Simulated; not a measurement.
# TiCl2: magnetic states

The task, for TiCl2: see how the held total moment moves the results.

Method: DFT PBEsol, scalar-relativistic, plane waves, PAW.

1 further run of the same task is left out (set aside as unsound or not needed).

## (1) The structure to begin with

The structure is cubic, space group Fm-3m (No. 225). Conventional cell: a = 6.117 Å, b = 6.117 Å, c = 6.117 Å, α = 90.00°, β = 90.00°, γ = 90.00°. Around Ti (site symmetry m-3m) lie 8 Cl at 2.65 Å. Cl (site symmetry -43m) is surrounded by 4 Ti at 2.65 Å.

Structure file:

```cif
data_structure
_symmetry_space_group_name_H-M 'P 1'
_symmetry_Int_Tables_number 1
_cell_length_a 4.3254
_cell_length_b 4.3254
_cell_length_c 4.3254
_cell_angle_alpha 60.000
_cell_angle_beta 60.000
_cell_angle_gamma 60.000
_cell_volume 57.22
loop_
_atom_site_label
_atom_site_type_symbol
_atom_site_fract_x
_atom_site_fract_y
_atom_site_fract_z
_atom_site_occupancy
Ti1 Ti 0.00000 0.00000 0.00000 1
Cl1 Cl 0.25000 0.25000 0.25000 1
Cl2 Cl 0.75000 0.75000 0.75000 1
```

This cell was relaxed beforehand with the same method: volume 19.07 Å³/atom, gap on the mesh 0.85 eV, site moments up to 1.6 μB.

This is a hypothetical structure, made by putting the elements on a prototype's sites.

## (2) Held total moment: 0 μB

input.yaml reads:

```yaml
crystal:
  lattice:
    - [0.0, 3.0585208695, 3.0585208695]
    - [3.0585208695, 0.0, 3.0585208695]
    - [3.0585208695, 3.0585208695, 0.0]
  atoms:
    - { symbol: Ti, position: [0.0, 0.0, 0.0] }
    - { symbol: Cl, position: [0.25, 0.25, 0.25] }
    - { symbol: Cl, position: [0.75, 0.75, 0.75] }
basis:
  ecutwfc: 420
kpoints:
  mp_grid: { grid: [8, 8, 8] }
hamiltonian:
  xc: pbesol
scf:
  occupations: { method: gaussian, width: 0.02 }
  lower_state_search: "off"
output:
  forces: true
  stress: true
  eigenvalues: true
magnetization:
  spin_polarized: true
  initial_magnetization: 0.0
  spin_locking: { lock_magnetization: hard }
```

Command:

```
$ dft run input.yaml --threads 1 --pin off --max-ram 2560MiB --backend cpu --events-out ev --progress --plain --runs-dir out
```

Output, cut to the lines that bear on the results:

```text
Warning: output.stress: scf.convergence.dr2_threshold = 1e-7 eV (the SCF's general default) is looser than the 3e-10 eV advised for a printed stress (1e-10 eV for each atom of the cell: 3). What an SCF threshold leaves in a stress goes as its square root, and in the free energy as the [...]
Warning: RAYON_NUM_THREADS=1 ignored (pool sized by the plan → 1); use --threads N
[...]
Pseudopotentials: kind: paw
Pseudopotential: Ti, paw, valence charge 12, recommended cutoff 420 eV (normal), Ti.paw
Pseudopotential: Cl, paw, valence charge 7, recommended cutoff 420 eV (normal), Cl.paw
Functional definition: PBEsol
[...]
Crystal: 3 atoms, lattice volume = 57.222 Å³
Basis set: ecut = 420 eV, 1139 PW (Γ), exchange–correlation on 60×60×60 points (8 copies of the dense FFT grid, shifted against one another)
Bands: 17, of which v1, the nominal top of the filled ones, is band 13 counted from 1 (12 counted from 0)
Symmetry: 48 space group operations
Space group: Fm-3m (ITA 225), of the structure as read, at distance tolerance 3.9e-5 Å
k-points: 29 of 512
[...]
SCF iter   1: F=—  HF=-4602.243862 eV  |F-HF|=—  |Δ(HF+E_count)|=         —  Δρ=9.26e-2 (↑9.26e-2 ↓9.26e-2)  dr2=3.34e1  dr2_m=0.00e0  M=0.000 μB ∫|m|=0.000 μB  β_m=0.30  ethr=3.10e-3  ⟨swp⟩=5.8  Hψ=2163  notcnv=0
[...]
spin=Collinear: Kerker preconditioning applied to the charge; magnetization (m = ρ↑ − ρ↓) channel mixes plain (no charge-response kernel on spin).
[...]
SCF iter   9: F=-4598.427138 eV  HF=-4598.427138 eV  |F-HF|=2.03e-8  |Δ(HF+E_count)|=   8.29e-7  Δρ=2.59e-6 (↑2.59e-6 ↓2.59e-6)  dr2=1.62e-8  dr2_m=0.00e0  M=0.000 μB ∫|m|=0.000 μB  ethr=3.85e-10  ⟨swp⟩=5.2  Hψ=2278  notcnv=0
[...]
SCF converged after 9 iterations
Stability checked in part: among states of this total moment the steps that led to this state did not find it unstable. No probe was made; neither looks for a lower state of another moment (fixed_total_moment; see scf.lower_state_search)
Magnetization: 0.0000 μB (13.0000 up, 13.0000 down)
Absolute magnetization: 0.0000 μB (∫|ρ↑−ρ↓|)
Spin contamination: 0.0000 ħ² per cell (⟨S²⟩ above its minimum at these occupations)
Per-site moments (μB) at R_I (Å): [(0.0, 1.0926121680341465), (0.0, 1.0926121680341465), (0.0, 1.0926121680341465)]
Free energy (F): -4598.427138 eV
[...]
E sigma→0 (E₀):  -4598.425867 eV
Entropy (-TS):   -0.002542 eV (-0.847 meV/atom)
Fermi energy:    9.554697 (↑ 9.554697, ↓ 9.554697) eV
[...]
--- Forces (eV/Å), atoms counted from 1 ---
  atom   1  Ti    -0.00000000     0.00000000    -0.00000000
  atom   2  Cl    -0.00000000    -0.00000000    -0.00000000
  atom   3  Cl     0.00000000    -0.00000000     0.00000000
[...]
--- Stress (GPa, compression-positive) ---
       -3.062671       0.000000       0.000000
        0.000000      -3.062671      -0.000000
        0.000000      -0.000000      -3.062671
  P = ⅓ Tr σ = -3.0627 GPa (-30.627 kbar)
--- Band table (eV; the first three rows and the last of 58) ---
  k-point 0 ↑: bands = ["-48.1111", "-24.4894", "-24.4894", "-24.4894", "-8.8662", "-6.5493", "2.5632", "2.5632", "2.5632", "5.5883", "5.5883", "5.5883", "9.1786", "9.1786", "11.5158", "11.5158", "11.5158"]
[...]
```

It took 3.1 s on 1 thread of Intel Xeon Platinum 8259CL at 2.50GHz (Skylake/Cascade Lake), shared host; peak memory 0.39 GiB.

This run gives -1532.8086 eV/atom at zero smearing, pressure -3.06 GPa and no gap on the mesh. The log warns that no starting moments were given.

## (3) Held total moment set to 0.25 μB

input.yaml, as its differences from that of step 2:

```diff
@@ -24,3 +24,3 @@
   spin_polarized: true
-  initial_magnetization: 0.0
+  initial_magnetization: 0.25
   spin_locking: { lock_magnetization: hard }
```

Command:

```
$ dft run input.yaml --threads 1 --pin off --max-ram 2560MiB --backend cpu --events-out ev --progress --plain --runs-dir out
```

Output, cut to the lines that bear on the results:

```text
Warning: output.stress: scf.convergence.dr2_threshold = 1e-7 eV (the SCF's general default) is looser than the 3e-10 eV advised for a printed stress (1e-10 eV for each atom of the cell: 3). What an SCF threshold leaves in a stress goes as its square root, and in the free energy as the [...]
Warning: RAYON_NUM_THREADS=1 ignored (pool sized by the plan → 1); use --threads N
[...]
[... 4 set-up lines as earlier in the session ...]
[...]
Crystal: 3 atoms, lattice volume = 57.222 Å³
Basis set: ecut = 420 eV, 1139 PW (Γ), exchange–correlation on 60×60×60 points (8 copies of the dense FFT grid, shifted against one another)
Bands: 18, of which v1, the nominal top of the filled ones, is band 13 counted from 1 (12 counted from 0)
[... 2 set-up lines as earlier in the session ...]
[...]
Absolute magnetization: 0.2686 μB (∫|ρ↑−ρ↓|, with the PAW one-centre terms)
Spin contamination: 0.0019 ħ² per cell (⟨S²⟩ above its minimum at these occupations)
Per-site moments (μB) at R_I (Å): [(0.20359094876262226, 1.0926121680341465), (-0.0026589528774486966, 1.0926121680341465), (-0.002658952877448701, 1.0926121680341465)]
Free energy (F): -4598.439280 eV
[...]
E sigma→0 (E₀):  -4598.437918 eV
Entropy (-TS):   -0.002725 eV (-0.908 meV/atom)
Fermi energy:    9.563193 (↑ 9.466223, ↓ 9.660163) eV
[...]
--- Forces (eV/Å), atoms counted from 1 ---
  atom   1  Ti    -0.00000000     0.00000000    -0.00000000
  atom   2  Cl     0.00000000     0.00000000    -0.00000000
  atom   3  Cl    -0.00000000    -0.00000000     0.00000000
[...]
--- Stress (GPa, compression-positive) ---
       -3.023423       0.000000       0.000000
        0.000000      -3.023423       0.000000
        0.000000       0.000000      -3.023423
  P = ⅓ Tr σ = -3.0234 GPa (-30.234 kbar)
--- Band table (eV; the first three rows and the last of 58) ---
  k-point 0 ↑: bands = ["-48.2034", "-24.5820", "-24.5820", "-24.5820", "-8.8675", "-6.5466", "2.5557", "2.5557", "2.5557", "5.5877", "5.5877", "5.5877", "9.0620", "9.0620", "11.4637", "11.4637", "11.4637", "11.8207"]
[...]
```

Wall time 6.5 s (1 thread of Intel Xeon Platinum 8259CL at 2.50GHz (Skylake/Cascade Lake), shared host); peak memory 0.4 GiB.

This run gives -1532.8126 eV/atom at zero smearing, pressure -3.02 GPa and no gap on the mesh. Site moments in spheres: Ti +0.20 μB; cell moment 0.25 μB.

## (4) Held total moment set to 0.5 μB

input.yaml, as its differences from that of step 3:

```diff
@@ -24,3 +24,3 @@
   spin_polarized: true
-  initial_magnetization: 0.25
+  initial_magnetization: 0.5
   spin_locking: { lock_magnetization: hard }
```

Command:

```
$ dft run input.yaml --threads 1 --pin off --max-ram 2560MiB --backend cpu --events-out ev --progress --plain --runs-dir out
```

Output, cut to the lines that bear on the results:

```text
[...]
SCF converged after 9 iterations
Stability checked in part: among states of this total moment the steps that led to this state did not find it unstable. No probe was made; neither looks for a lower state of another moment (fixed_total_moment; see scf.lower_state_search)
Magnetization: 0.5000 μB (13.2500 up, 12.7500 down)
Absolute magnetization: 0.5363 μB (∫|ρ↑−ρ↓|, with the PAW one-centre terms)
Spin contamination: 0.0068 ħ² per cell (⟨S²⟩ above its minimum at these occupations)
Per-site moments (μB) at R_I (Å): [(0.40634979015029227, 1.0926121680341465), (-0.005095479187339978, 1.0926121680341465), (-0.005095479187339951, 1.0926121680341465)]
Free energy (F): -4598.475587 eV
[...]
E sigma→0 (E₀):  -4598.474508 eV
Entropy (-TS):   -0.002158 eV (-0.719 meV/atom)
Fermi energy:    9.582885 (↑ 9.389341, ↓ 9.776429) eV
[...]
--- Forces (eV/Å), atoms counted from 1 ---
  atom   1  Ti    -0.00000000     0.00000000     0.00000000
  atom   2  Cl     0.00000000     0.00000000    -0.00000000
  atom   3  Cl     0.00000000     0.00000000     0.00000000
[...]
--- Stress (GPa, compression-positive) ---
       -2.909343       0.000000       0.000000
        0.000000      -2.909343       0.000000
        0.000000       0.000000      -2.909343
  P = ⅓ Tr σ = -2.9093 GPa (-29.093 kbar)
--- Band table (eV; the first three rows and the last of 58) ---
  k-point 0 ↑: bands = ["-48.2828", "-24.6624", "-24.6624", "-24.6624", "-8.8685", "-6.5436", "2.5489", "2.5489", "2.5489", "5.5874", "5.5874", "5.5874", "8.9528", "8.9528", "11.4218", "11.4218", "11.4218", "11.7855"]
[...]
```

It took 4.9 s on 1 thread of Intel Xeon Platinum 8259CL at 2.50GHz (Skylake/Cascade Lake), shared host; peak memory 0.4 GiB.

Result: -1532.8248 eV/atom at zero smearing, pressure -2.91 GPa and no gap on the mesh. Site moments in spheres: Ti +0.41 μB; cell moment 0.50 μB.

## (5) Held total moment: 0.75 μB

input.yaml, as its differences from that of step 4:

```diff
@@ -24,3 +24,3 @@
   spin_polarized: true
-  initial_magnetization: 0.5
+  initial_magnetization: 0.75
   spin_locking: { lock_magnetization: hard }
```

Command:

```
$ dft run input.yaml --threads 1 --pin off --max-ram 2560MiB --backend cpu --events-out ev --progress --plain --runs-dir out
```

Output, cut to the lines that bear on the results:

```text
Warning: output.stress: scf.convergence.dr2_threshold = 1e-7 eV (the SCF's general default) is looser than the 3e-10 eV advised for a printed stress (1e-10 eV for each atom of the cell: 3). What an SCF threshold leaves in a stress goes as its square root, and in the free energy as the [...]
Warning: RAYON_NUM_THREADS=1 ignored (pool sized by the plan → 1); use --threads N
[...]
[... 4 set-up lines as earlier in the session ...]
[...]
Crystal: 3 atoms, lattice volume = 57.222 Å³
Basis set: ecut = 420 eV, 1139 PW (Γ), exchange–correlation on 60×60×60 points (8 copies of the dense FFT grid, shifted against one another)
Bands: 18, of which v1, the nominal top of the filled ones, is band 13 counted from 1 (12 counted from 0)
[... 2 set-up lines as earlier in the session ...]
[...]
Absolute magnetization: 0.8040 μB (∫|ρ↑−ρ↓|, with the PAW one-centre terms)
Spin contamination: 0.0114 ħ² per cell (⟨S²⟩ above its minimum at these occupations)
Per-site moments (μB) at R_I (Å): [(0.6085260366080327, 1.0926121680341465), (-0.0075433125223562224, 1.0926121680341465), (-0.007543312522356207, 1.0926121680341465)]
Free energy (F): -4598.534787 eV
[...]
E sigma→0 (E₀):  -4598.533883 eV
Entropy (-TS):   -0.001809 eV (-0.603 meV/atom)
Fermi energy:    9.612002 (↑ 9.335251, ↓ 9.888752) eV
[...]
--- Forces (eV/Å), atoms counted from 1 ---
  atom   1  Ti    -0.00000000     0.00000000     0.00000000
  atom   2  Cl    -0.00000000     0.00000000    -0.00000000
  atom   3  Cl    -0.00000000     0.00000000     0.00000000
[...]
--- Stress (GPa, compression-positive) ---
       -2.681541      -0.000000       0.000000
       -0.000000      -2.681541      -0.000000
       -0.000000       0.000000      -2.681541
  P = ⅓ Tr σ = -2.6815 GPa (-26.815 kbar)
--- Band table (eV; the first three rows and the last of 58) ---
  k-point 0 ↑: bands = ["-48.3463", "-24.7274", "-24.7274", "-24.7274", "-8.8681", "-6.5391", "2.5440", "2.5440", "2.5440", "5.5885", "5.5885", "5.5885", "8.8571", "8.8571", "11.3898", "11.3898", "11.3898", "11.7550"]
[...]
```

Wall time 8.8 s (1 thread of Intel Xeon Platinum 8259CL at 2.50GHz (Skylake/Cascade Lake), shared host); peak memory 0.4 GiB.

Result: -1532.8446 eV/atom at zero smearing, pressure -2.68 GPa and no gap on the mesh. Site moments in spheres: Ti +0.61 μB; cell moment 0.75 μB.

## (6) Held total moment set to 1 μB

input.yaml, as its differences from that of step 5:

```diff
@@ -24,3 +24,3 @@
   spin_polarized: true
-  initial_magnetization: 0.75
+  initial_magnetization: 1.0
   spin_locking: { lock_magnetization: hard }
```

Command:

```
$ dft run input.yaml --threads 1 --pin off --max-ram 2560MiB --backend cpu --events-out ev --progress --plain --runs-dir out
```

Output, cut to the lines that bear on the results:

```text
[...]
SCF converged after 10 iterations
Stability checked in part: among states of this total moment the steps that led to this state did not find it unstable. No probe was made; neither looks for a lower state of another moment (fixed_total_moment; see scf.lower_state_search)
an eigenvalue changed by more than its tolerance at an iteration that met the thresholds in force, so the SCF went on 1 time: the last check found none over its tolerance
Magnetization: 1.0000 μB (13.5000 up, 12.5000 down)
Absolute magnetization: 1.0727 μB (∫|ρ↑−ρ↓|, with the PAW one-centre terms)
Spin contamination: 0.0146 ħ² per cell (⟨S²⟩ above its minimum at these occupations)
Per-site moments (μB) at R_I (Å): [(0.8110061828235786, 1.0926121680341465), (-0.010550067150428229, 1.0926121680341465), (-0.01055006715042826, 1.0926121680341465)]
Free energy (F): -4598.615053 eV
[...]
E sigma→0 (E₀):  -4598.613658 eV
Entropy (-TS):   -0.002788 eV (-0.929 meV/atom)
Fermi energy:    9.640433 (↑ 9.272426, ↓ 10.008439) eV
[...]
--- Forces (eV/Å), atoms counted from 1 ---
  atom   1  Ti    -0.00000000     0.00000000    -0.00000000
  atom   2  Cl     0.00000000     0.00000000    -0.00000000
  atom   3  Cl     0.00000000    -0.00000000     0.00000000
[...]
--- Stress (GPa, compression-positive) ---
       -2.343517      -0.000000       0.000000
       -0.000000      -2.343517      -0.000000
        0.000000      -0.000000      -2.343517
  P = ⅓ Tr σ = -2.3435 GPa (-23.435 kbar)
--- Band table (eV; the first three rows and the last of 58) ---
  k-point 0 ↑: bands = ["-48.3985", "-24.7818", "-24.7818", "-24.7818", "-8.8668", "-6.5335", "2.5399", "2.5399", "2.5399", "5.5903", "5.5903", "5.5903", "8.7718", "8.7718", "11.3639", "11.3639", "11.3639", "11.7263"]
[...]
```

Run time: 6.4 s. Hardware: 1 thread of Intel Xeon Platinum 8259CL at 2.50GHz (Skylake/Cascade Lake), shared host; peak memory 0.4 GiB.

Result: -1532.8712 eV/atom at zero smearing, pressure -2.34 GPa and no gap on the mesh. Site moments in spheres: Ti +0.81 μB; cell moment 1.00 μB.

(Part 1 of 2 ends here.)
